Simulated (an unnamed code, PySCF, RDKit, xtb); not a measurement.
# CH3FSZn: from the formula to a structure

Only the formula CH3FSZn is given. Aim: find the structure of lowest free energy at 298.15 K, then its properties.

Plan: many cheap relaxations first (GFN2-xTB), then density-functional screening, relaxation at PBE-D3(BJ)/def2-SVP, vibrations and a final energy. The numbers are computed, not measured.

7 further runs of the same task are left out: 1 that didn't finish, 6 set aside as unsound or not needed.

## 1. Possible bonding patterns

All bonding patterns within simple valence rules are listed by program: one Lewis structure each, at most two rings and one unusual centre or charged pair. O–O, O–halogen and N–halogen bonds and N–N–N chains are not drawn. That gives 22 candidates.

c003 C[S][Zn][F]; c107 F[S@@H]1[CH2][Zn]1; c176 C=[S@](F)[ZnH]; c190 FC[S][ZnH]; c223 [CH2+][Zn-]([F])[SH]; c234 F/C=[SH]/[ZnH]; c268 F/[SH]=[CH]\[ZnH]; c324 [CH3][Zn][S]F; c342 F/C=[S+]\[ZnH2-]; c454 C=[S+][ZnH-][F]; c481 F/C=[S+]/[ZnH2-]; c542 [F][Zn][CH2]S; c556 C#[S@H](F)[ZnH]; c575 F[CH2][Zn][SH]; c581 F[C@@H]1[SH+][ZnH-]1; c637 F/[SH]=[CH]/[ZnH]; c679 F[S@+]1[CH2][ZnH-]1; c748 [F][Zn-]1[CH2][SH+]1; c758 F[C@H](S)[ZnH]; c937 C=[SH][Zn][F]; c954 F/C=[SH]\[ZnH]; c978 FS[CH2][ZnH].

Candidates are built by distance geometry, with a force field where one applies, in up to four conformers (letters a to d). 6 starts with atoms placed at random are added, to find patterns that the rules miss.

## 2. Cheap relaxation of all starts

All 31 starts are relaxed the same way. One of them, c637a (enumerated, embedded by distance geometry and UFF), in full:

The input, start.xyz:

```xyz
7
c637a
C     -0.255051     0.384484    -0.867615
F     -1.300147    -0.832025     1.144836
S     -0.252042     0.442640     0.723053
Zn     0.452789     1.369835    -2.033009
H     -1.017084     1.523398     1.002877
H     -0.728742    -0.435023    -1.425289
H     -3.326783     0.769110    -0.680934
```

Run with:

```sh
$ xtb start.xyz --gfn 2 --opt
```

What it wrote, shortened:

```text
* xtb version 6.7.1
[...]
          :  # basis functions                  25          :
[...]
          :  # electrons                        22          :
[...]
          :  Hamiltonian                  GFN2-xTB          :
[...]
          :  net charge                          0          :
          :  unpaired electrons                  0          :
[...]
   *** convergence criteria satisfied after 26 iterations ***
[...]
   *** GEOMETRY OPTIMIZATION CONVERGED AFTER 28 ITERATIONS ***
[...]
   *** convergence criteria satisfied after 3 iterations ***
[...]
         ::                     SUMMARY                     ::
         :::::::::::::::::::::::::::::::::::::::::::::::::::::
         :: total energy             -12.123331611407 Eh    ::
         :: gradient norm              0.000595469051 Eh/a0 ::
         :: HOMO-LUMO gap              1.743432968112 eV    ::
         ::.................................................::
         :: SCC energy               -12.182395122325 Eh    ::
         :: -> isotropic ES            0.052441548791 Eh    ::
         :: -> anisotropic ES         -0.000651538967 Eh    ::
         :: -> anisotropic XC          0.001677750712 Eh    ::
         :: -> dispersion             -0.004334069731 Eh    ::
         :: repulsion energy           0.059063510918 Eh    ::
         :: add. restraining           0.000000000000 Eh    ::
         :: total charge               0.000000000000 e     ::
         :::::::::::::::::::::::::::::::::::::::::::::::::::::
[...]
        11        2.0000           -0.3577333              -9.7344 (HOMO)
        12                         -0.2936633              -7.9910 (LUMO)
[...]
     #   Z          covCN         q      C6AA      α(0)
     1   6 C        3.506    -0.142    24.973     7.400
     2   9 F        0.730    -0.430    13.917     4.406
     3  16 S        2.631     0.116   136.415    19.658
     4  30 Zn       0.685     0.184   335.152    44.055
     5   1 H        0.922     0.159     1.334     1.807
     6   1 H        0.926     0.058     2.220     2.330
     7   1 H        0.925     0.056     2.248     2.345
[...]
     #   Z sym  total        # sym  WBO       # sym  WBO       # sym  WBO
 ---------------------------------------------------------------------------
     1   6 C    3.868 --     3 S    1.348     6 H    0.956     7 H    0.956
                             4 Zn   0.445     2 F    0.151
     2   9 F    0.822 --     3 S    0.654     1 C    0.151
     3  16 S    3.220 --     1 C    1.348     5 H    0.943     2 F    0.654
                             4 Zn   0.257
     4  30 Zn   0.752 --     1 C    0.445     3 S    0.257
     5   1 H    0.975 --     3 S    0.943
     6   1 H    0.997 --     1 C    0.956
     7   1 H    0.997 --     1 C    0.956
 ---------------------------------------------------------------------------
[...]
molecular dipole:
                 x           y           z       tot (Debye)
 q only:       -0.004       1.252      -2.396
   full:       -0.335       1.074      -2.214       6.313
molecular quadrupole (traceless):
[...]
          | TOTAL ENERGY              -12.123331611407 Eh   |
          | GRADIENT NORM               0.000595469051 Eh/α |
          | HOMO-LUMO GAP               1.743432968112 eV   |
           -------------------------------------------------
[...]
```

Hardware: 2 threads of AMD EPYC (Zen 3), shared host.

## 3. What the search left

30 of the 31 relaxations converged; 5 ended on a minimum already found. 25 distinct structures remain, the lowest 22 here:

```tsv
label	start	SMILES after	spin	energy (kcal/mol)	note
c003a	drawn	C[S][Zn][F]	singlet	0.0	
c190a	drawn	FC[S][ZnH]	singlet	14.4	
c978a	drawn	[CH2][S][ZnH][F] ‡	singlet	19.3	bonds changed
c268a	drawn	[F][Zn][CH2]S	singlet	20.4	bonds changed
c679a	drawn	[CH2][S][ZnH][F] ‡	singlet	23.5	bonds changed
c176a	drawn	[CH3][S]([F])[Zn] ‡	singlet	28.8	bonds changed
c575a	drawn	F[CH2][Zn][SH]	singlet	34.1	
c581a	drawn	[F][CH2][SH][Zn] ‡	singlet	34.4	bonds changed
c937a	drawn	[F][CH2][SH][Zn] ‡	singlet	36.6	bonds changed
c324a	drawn	[CH3][Zn][S]F	singlet	39.2	
c342a	drawn	[F][CH][S].[ZnH2] ‡	singlet	42.8	loosely bound
c937b	drawn	C=[SH][Zn][F]	singlet	45.1	
c184	random	[F][ZnH][CH][SH] ‡	singlet	45.6	
c758a	drawn	F[C@H](S)[ZnH]	singlet	47.7	
c978b	drawn	FS[CH2][ZnH]	singlet	51.2	
c556a	drawn and random	[F][ZnH][CH][SH] ‡	singlet	52.6	bonds changed
c454a	drawn	[FH].[S][CH2][Zn] ‡	singlet	53.4	fell apart
c419	random	[F][CH]([S])[Zn].[H][H] ‡	singlet	59.4	loosely bound
c954a	drawn	[CH]1[F][ZnH][SH]1 ‡	singlet	61.8	bonds changed
c481a	drawn	[F][CH]([S])[Zn].[H][H] ‡	singlet	62.6	fell apart
c637a	drawn	[F][SH][CH2][Zn] ‡	singlet	69.1	bonds changed
c848	random	[F][Zn][CH][SH2] ‡	singlet	76.8
```

‡ marks the bonded skeleton alone, with all bonds drawn single: no Lewis structure was assigned that passes a check against the bond lengths.

## 4. Second filter: single points

A choice of the minima (the low ones first, few conformers of a pattern, up to a cap) and the lowest that fell apart get a single point at r2SCAN-D4/def2-SVP on the tight-binding geometry, and one at HF/STO-3G for comparison. The lowest singlets are also tried as triplets at the same geometry (label ending in t). The first, c003a:

The input, input.yaml:

```yaml
crystal:
  periodic: [false, false, false]
  atoms:
    - {symbol: C, position_ang: [-1.466911, -0.559026, -1.691560]}
    - {symbol: F, position_ang: [1.111293, 1.202545, -1.350216]}
    - {symbol: S, position_ang: [-1.986483, 0.872062, -2.688850]}
    - {symbol: Zn, position_ang: [-0.099070, 2.011359, -2.313016]}
    - {symbol: H, position_ang: [-1.357355, -0.274148, -0.648781]}
    - {symbol: H, position_ang: [-0.542386, -0.977550, -2.079686]}
    - {symbol: H, position_ang: [-2.271426, -1.281668, -1.794391]}
basis:
  gaussian:
    orbitals: def2-SVP
scf:
  lower_state_search: "off"
hamiltonian:
  xc: {name: r2SCAN}
  dispersion: d4
```

Run with:

```sh
$ dft run input.yaml --threads 2 --pin off --max-ram 4350MiB --events-out events.jsonl --progress --plain --runs-dir runs
```

What it wrote, shortened:

```text
Warning: RAYON_NUM_THREADS=2 ignored (pool sized by the plan → 2); use --threads N
Functional definition: r2SCAN
  name "r2SCAN"
[...]
1043 factors; their error is unknown
[...]
mean field -63042.45467749 eV, -2316.7674776873 hartree, gradient 8.8e-6 eV, S^2 0.000000; 0 other end points of the search recorded, 0 dependent functions left out
reference -63042.45469313 eV, -2316.7674782621 hartree; 32, 32 occupied and 60, 60 virtual orbitals, 1043 factors
Total energy: -63042.48694156 eV, -2316.7686633700 hartree
Checks for a lower state left out: stability, starts, cluster_reference, orbital_swaps, neighbouring_geometries, increment
```

It took 3.9 s on 2 threads of AMD EPYC (Zen 3), shared host; peak memory 0.13 GiB.

Relative energies in kcal/mol, each column from its lowest structure that stays in one piece:

```tsv
label	SMILES	spin	GFN2-xTB	HF/STO-3G	r2SCAN-D4/def2-SVP
c003a	C[S][Zn][F]	singlet	0.0	0.0	0.0
c190a	FC[S][ZnH]	singlet	14.4	83.8	12.7
c575a	F[CH2][Zn][SH]	singlet	34.1	54.7	20.9
c268a	[F][Zn][CH2]S	singlet	20.4	29.2	21.1
c978a	[CH2][S][ZnH][F] ‡	singlet	19.3	135.7	26.9
c679a	[CH2][S][ZnH][F] ‡	singlet	23.5	135.6	32.9
c324a	[CH3][Zn][S]F	singlet	39.2	75.6	34.7
c937a	[F][CH2][SH][Zn] ‡	singlet	36.6	117.1	41.2
c581a	[F][CH2][SH][Zn] ‡	singlet	34.4	117.2	45.0
c176a	[CH3][S]([F])[Zn] ‡	singlet	28.8	133.9	53.3
c003at	C[S][Zn][F]	triplet	–	–	57.3
c454a	[FH].[S][CH2][Zn] ‡	singlet	53.4	169.3	58.6
c575at	F[CH2][Zn][SH]	triplet	–	–	102.4
c190at	FC[S][ZnH]	triplet	–	–	135.7
```

‡ marks the bonded skeleton alone, with all bonds drawn single: no Lewis structure was assigned that passes a check against the bond lengths.

## 5. Third filter: density-functional geometries

3 candidates are relaxed at PBE-D3(BJ)/def2-SVP (chosen among the lowest in one piece). The first, c003a:

input.yaml: that of step 4 with these lines changed.

```diff
@@ -15,4 +15,6 @@
   lower_state_search: "off"
+relax:
+  f_tol: 0.003
 hamiltonian:
-  xc: {name: r2SCAN}
-  dispersion: d4
+  xc: {name: PBE}
+  dispersion: d3bj
```

Run with:

```sh
$ dft run input.yaml --threads 2 --pin off --max-ram 4350MiB --events-out events.jsonl --progress --plain --runs-dir runs
```

What it wrote, shortened:

```text
Warning: RAYON_NUM_THREADS=2 ignored (pool sized by the plan → 2); use --threads N
[...]
Functional definition: PBE
  name "PBE"
[...]
1043 factors; their error is unknown
[...]
mean field -63029.04737431 eV, -2316.2747683833 hartree, gradient 1.5e-6 eV, S^2 0.000000; 0 other end points of the search recorded, 0 dependent functions left out
[...]
reference -63029.04742044 eV, -2316.2747700784 hartree; 32, 32 occupied and 60, 60 virtual orbitals, 1043 factors
relax step   1: F+E_penalty+E_count = -63029.19387960 eV  Δ(F+E_penalty+E_count) = +0.000e0 eV  max|allowed force component| = 1.180e0 eV/Å  Δτ_max = 0.0000 Å  (17 SCF iters, accepted)
[...]
relax step   4: F+E_penalty+E_count = -63029.74109284 eV  Δ(F+E_penalty+E_count) = -1.075e-1 eV  max|allowed force component| = 3.728e-1 eV/Å  Δτ_max = 0.2000 Å  (20 SCF iters, accepted)
[...]
relax step  13: F+E_penalty+E_count = -63029.92861075 eV  Δ(F+E_penalty+E_count) = -5.228e-6 eV  max|allowed force component| = 6.445e-4 eV/Å  Δτ_max = 0.0009 Å  (13 SCF iters, accepted)
Total energy: -63029.92866115 eV, -2316.3071550770 hartree
Atom 0 at    -1.676137    -0.736581    -1.711788 Å, force     0.000150    -0.000644     0.000401 eV/Å
Atom 1 at     1.725595     2.383618    -1.593746 Å, force     0.000018    -0.000085     0.000091 eV/Å
Atom 2 at    -1.751240     0.880186    -2.598102 Å, force     0.000398     0.000530    -0.000100 eV/Å
Atom 3 at     0.171546     1.703926    -2.038576 Å, force    -0.000566    -0.000150    -0.000218 eV/Å
Atom 4 at    -1.602095    -0.611608    -0.614564 Å, force     0.000040     0.000155    -0.000012 eV/Å
Atom 5 at    -0.848627    -1.376418    -2.073494 Å, force     0.000025     0.000067    -0.000104 eV/Å
Atom 6 at    -2.631380    -1.249549    -1.936230 Å, force    -0.000065     0.000127    -0.000058 eV/Å
Dipole moment:    -0.212243    -0.349715     0.073926 e Å
Checks for a lower state left out: stability, starts, cluster_reference, orbital_swaps, neighbouring_geometries, increment
```

Wall time 47 s (2 threads of AMD EPYC (Zen 3), shared host); peak memory 0.15 GiB.

Energy change by step (eV): 0.0000, -0.3109, -0.4397, -0.5472, -0.6261, -0.6803, -0.7178, -0.7311, -0.7337, -0.7345, -0.7347, -0.7347, -0.7347.

After the run. Bond lengths: C1–S3 1.845 Å, F2–Zn4 1.754 Å, S3–Zn4 2.165 Å, C1–H5 1.107 Å, C1–H6 1.107 Å, C1–H7 1.107 Å. Angles: C1–S3–Zn4 100.0°, F2–Zn4–S3 179.5°, S3–C1–H5 112.3°, S3–C1–H6 112.3°, S3–C1–H7 105.9°, H5–C1–H6 109.8°, H5–C1–H7 108.1°, H6–C1–H7 108.1°.

## 6. Ranking at PBE-D3(BJ)/def2-SVP

```tsv
label	spin	r2SCAN-D4/def2-SVP (kcal/mol)	PBE-D3(BJ)/def2-SVP, relaxed (kcal/mol)	time
c003a	singlet	0.0	0.0	47 s
c575a	singlet	20.9	26.0	37 s
c190a	singlet	12.7	27.1	27 s
```

c003a: Bond lengths: C1–S3 1.845 Å, F2–Zn4 1.754 Å, S3–Zn4 2.165 Å, C1–H5 1.107 Å, C1–H6 1.107 Å, C1–H7 1.107 Å. Angles: C1–S3–Zn4 100.0°, F2–Zn4–S3 179.5°, S3–C1–H5 112.3°, S3–C1–H6 112.3°, S3–C1–H7 105.9°, H5–C1–H6 109.8°, H5–C1–H7 108.1°, H6–C1–H7 108.1°.

c575a: Bond lengths: C1–F2 1.394 Å, C1–Zn4 1.978 Å, S3–Zn4 2.196 Å, C1–H5 1.115 Å, C1–H6 1.115 Å, S3–H7 1.365 Å. Angles: F2–C1–Zn4 111.9°, C1–Zn4–S3 179.3°, F2–C1–H5 108.8°, F2–C1–H6 108.8°, Zn4–C1–H5 110.2°, Zn4–C1–H6 110.3°, Zn4–S3–H7 91.2°, H5–C1–H6 106.8°.

c190a: Bond lengths: C1–F2 1.422 Å, C1–S3 1.822 Å, S3–Zn4 2.225 Å, C1–H5 1.110 Å, C1–H6 1.110 Å, Zn4–H7 1.538 Å. Angles: F2–C1–S3 109.8°, C1–S3–Zn4 87.9°, F2–C1–H5 107.1°, F2–C1–H6 107.1°, S3–C1–H5 111.3°, S3–C1–H6 111.3°, S3–Zn4–H7 172.2°, H5–C1–H6 110.0°.

## 7. Harmonic analysis of the finalists

The lowest few in one piece go on as finalists. Harmonic vibrations at PBE-D3(BJ)/def2-SVP test each finalist and give the zero-point energy and the thermal terms. The first, c003a:

The input, input.yaml:

```yaml
crystal:
  periodic: [false, false, false]
  atoms:
    - symbol: C
      position_ang: [-1.676137, -0.736581, -1.711788]
    - symbol: F
      position_ang: [1.725595, 2.383618, -1.593746]
    - symbol: S
      position_ang: [-1.751240, 0.880186, -2.598102]
    - symbol: Zn
      position_ang: [0.171546, 1.703926, -2.038576]
    - symbol: H
      position_ang: [-1.602095, -0.611608, -0.614564]
    - symbol: H
      position_ang: [-0.848627, -1.376418, -2.073494]
    - symbol: H
      position_ang: [-2.631380, -1.249549, -1.936230]
basis:
  gaussian:
    orbitals: def2-SVP
hamiltonian:
  xc: {name: PBE}
  dispersion: d3bj
scf:
  lower_state_search: off
phonons: {}
```

Run with:

```sh
$ dft run input.yaml --threads 2 --pin off --max-ram 4350MiB --events-out events.jsonl --progress --plain --runs-dir runs
```

What it wrote, shortened:

```text
Warning: RAYON_NUM_THREADS=2 ignored (pool sized by the plan → 2); use --threads N
[... 2 set-up lines as earlier in the session ...]
[...]
1043 factors; their error is unknown
[...]
mean field -63029.79401954 eV, -2316.3022070892 hartree, gradient 1.0e-6 eV, S^2 0.000000; 0 other end points of the search recorded, 0 dependent functions left out
[...]
reference -63029.79406997 eV, -2316.3022089425 hartree; 32, 32 occupied and 60, 60 virtual orbitals, 1043 factors
[...]
1043 factors; their error is unknown
mean field -63029.79385290 eV, -2316.3022009655 hartree, gradient 1.8e-6 eV, S^2 0.000000; 0 other end points of the search recorded, 0 dependent functions left out
[...]
reference -63029.79390334 eV, -2316.3022028188 hartree; 32, 32 occupied and 60, 60 virtual orbitals, 1043 factors
[...]
1043 factors; their error is unknown
[...]
Total energy: -63029.92866513 eV, -2316.3071552235 hartree
Atom 0 at    -1.676137    -0.736581    -1.711788 Å, force     0.000227    -0.000399     0.000290 eV/Å
Atom 1 at     1.725595     2.383618    -1.593746 Å, force    -0.000003    -0.000154     0.000089 eV/Å
Atom 2 at    -1.751240     0.880186    -2.598102 Å, force     0.000220     0.000346    -0.000096 eV/Å
Atom 3 at     0.171546     1.703926    -2.038576 Å, force    -0.000420     0.000027    -0.000170 eV/Å
Atom 4 at    -1.602095    -0.611608    -0.614564 Å, force     0.000041     0.000117     0.000019 eV/Å
Atom 5 at    -0.848627    -1.376418    -2.073494 Å, force     0.000014    -0.000050    -0.000070 eV/Å
Atom 6 at    -2.631380    -1.249549    -1.936230 Å, force    -0.000080     0.000113    -0.000063 eV/Å
Dipole moment:    -0.212243    -0.349716     0.073927 e Å
Vibrations: 85.26 108.09 145.48 185.53 376.19 680.48 686.46 919.76 938.26 1285.63 1404.21 1406.80 2982.93 3088.72 3089.33 cm⁻¹, zero-point energy 1.077617 eV
Checks for a lower state left out: stability, starts, cluster_reference, orbital_swaps, neighbouring_geometries, increment
```

Wall time 96 s (2 threads of AMD EPYC (Zen 3), shared host); peak memory 0.14 GiB.

## 8. c575a is a saddle point: moving off it

The lowest mode of c575a is imaginary, 50i cm⁻¹. The structure is pushed 0.25 Å along it and relaxed again.

The input, input.yaml:

```yaml
crystal:
  periodic: [false, false, false]
  atoms:
    - {symbol: C, position_ang: [-1.108056, -0.317922, 0.736703]}
    - {symbol: F, position_ang: [-0.189578, 0.179102, 1.656547]}
    - {symbol: S, position_ang: [-0.987044, 1.740740, -2.900442]}
    - {symbol: Zn, position_ang: [-1.034935, 0.663598, -0.982646]}
    - {symbol: H, position_ang: [-0.909434, -1.392859, 0.561682]}
    - {symbol: H, position_ang: [-2.127703, -0.248362, 1.178645]}
    - {symbol: H, position_ang: [0.175816, 2.407256, -2.527962]}
basis:
  gaussian:
    orbitals: def2-SVP
hamiltonian:
  xc: pbe
  dispersion: d3bj
scf:
  lower_state_search: off
relax:
  f_tol: 0.003
```

Run with:

```sh
$ dft run input.yaml --threads 2 --pin off --max-ram 4350MiB --events-out events.jsonl --progress --plain --runs-dir runs
```

What it wrote, shortened:

```text
Warning: RAYON_NUM_THREADS=2 ignored (pool sized by the plan → 2); use --threads N
[...]
[... 2 set-up lines as earlier in the session ...]
[...]
1043 factors; their error is unknown
[...]
mean field -63028.67067928 eV, -2316.2609250963 hartree, gradient 5.7e-6 eV, S^2 0.000000; 0 other end points of the search recorded, 0 dependent functions left out
[...]
reference -63028.67071843 eV, -2316.2609265350 hartree; 32, 32 occupied and 60, 60 virtual orbitals, 1043 factors
relax step   1: F+E_penalty+E_count = -63028.78949793 eV  Δ(F+E_penalty+E_count) = +0.000e0 eV  max|allowed force component| = 4.979e-1 eV/Å  Δτ_max = 0.0000 Å  (16 SCF iters, accepted)
[...]
relax step  10: F+E_penalty+E_count = -63028.79957598 eV  Δ(F+E_penalty+E_count) = -1.667e-4 eV  max|allowed force component| = 2.279e-2 eV/Å  Δτ_max = 0.0288 Å  (19 SCF iters, accepted)
[...]
relax step  38: F+E_penalty+E_count = -63028.80510307 eV  Δ(F+E_penalty+E_count) = -1.055e-6 eV  max|allowed force component| = 1.824e-4 eV/Å  Δτ_max = 0.0006 Å  (12 SCF iters, accepted)
Total energy: -63028.80514248 eV, -2316.2658665275 hartree
Atom 0 at    -1.093884    -0.300059     0.739360 Å, force     0.000120    -0.000082    -0.000023 eV/Å
Atom 1 at    -0.435174     0.245838     1.838108 Å, force    -0.000162     0.000031    -0.000182 eV/Å
Atom 2 at    -1.049392     2.181632    -2.611968 Å, force    -0.000003    -0.000057     0.000160 eV/Å
Atom 3 at    -1.051597     0.879164    -0.845119 Å, force     0.000011     0.000091    -0.000057 eV/Å
Atom 4 at    -0.629571    -1.284232     0.494833 Å, force    -0.000047    -0.000025     0.000067 eV/Å
Atom 5 at    -2.152321    -0.509832     1.022449 Å, force     0.000071     0.000041     0.000062 eV/Å
Atom 6 at     0.231005     1.819042    -2.915136 Å, force     0.000008    -0.000000    -0.000026 eV/Å
Dipole moment:     0.007217    -0.346587    -0.046011 e Å
Checks for a lower state left out: stability, starts, cluster_reference, orbital_swaps, neighbouring_geometries, increment
```

Wall time 2 min (2 threads of AMD EPYC (Zen 3), shared host); peak memory 0.15 GiB.

The energy changes by -0.14 kcal/mol.

## 9. Zero-point energy and free-energy terms

At 298.15 K and 1 atm, ideal gas, rigid rotor and harmonic oscillator:

```tsv
label	SMILES	spin	point group	lowest mode (cm⁻¹)	zero-point (kcal/mol)	G − E (kcal/mol)
c003a	C[S][Zn][F]	singlet	Cs	85	24.9	5.2
c575a	F[CH2][Zn][SH]	singlet	C1	54	22.8	2.2
c190a	FC[S][ZnH]	singlet	Cs	59	23.0	3.7
```

Chiral structures get −RT ln 2 for their mirror image.

## 10. Last filter: a higher level

Each finalist gets a single point at CCSD(T)/def2-TZVP.

c003a, CCSD(T)/def2-TZVP:

The input, input.yaml:

```yaml
crystal:
  periodic: [false, false, false]
  atoms:
    - symbol: C
      position_ang: [-1.676137, -0.736581, -1.711788]
    - symbol: F
      position_ang: [1.725595, 2.383618, -1.593746]
    - symbol: S
      position_ang: [-1.751240, 0.880186, -2.598102]
    - symbol: Zn
      position_ang: [0.171546, 1.703926, -2.038576]
    - symbol: H
      position_ang: [-1.602095, -0.611608, -0.614564]
    - symbol: H
      position_ang: [-0.848627, -1.376418, -2.073494]
    - symbol: H
      position_ang: [-2.631380, -1.249549, -1.936230]
basis:
  gaussian: {orbitals: def2-TZVP}
magnetization: {spin_polarized: false}
correlation: {method: ccsd_t, frozen_orbitals: {Zn: 5, S: 5, H: 0, C: 1, F: 1}}
```

Run with:

```sh
$ dft run input.yaml --threads 2 --pin off --max-ram 4350MiB --events-out events.jsonl --progress --plain --runs-dir runs
```

What it wrote, shortened:

```text
Warning: RAYON_NUM_THREADS=2 ignored (pool sized by the plan → 2); use --threads N
Functional definition: HF
  name "HF"
[...]
1186 factors; integrals over basis functions are off by at most 1.1e-3 eV
[...]
mean field -62981.20927262 eV, -2314.5167505720 hartree, gradient 1.8e-6 eV, S^2 0.000000; 0 other end points of the search recorded, 0 dependent functions left out
12 core orbitals not correlated: weight in the atoms' cores, before any rotation towards them, 1.000 or more for the frozen orbitals, at most 0.000 for the correlated occupied ones
reference -62981.20927262 eV, -2314.5167505720 hartree; 20, 20 occupied and 133, 133 virtual orbitals, 1186 factors
second order -34.33325586 eV of doubles, -0.00000000 eV of singles
cycle   1  -31.43850050 eV  change     2.9e0 eV  update   1.6e-1
[...]
cycle  12  -32.91220018 eV  change    3.9e-6 eV  update   4.8e-6
perturbative correction -0.96301208 eV, -0.0353900412 hartree
Total energy: -63015.08448488 eV, -2315.7616416610 hartree
```

It took 3.4 min on 2 threads of AMD EPYC (Zen 3), shared host; peak memory 1.6 GiB.

[end of part 1 of 2]
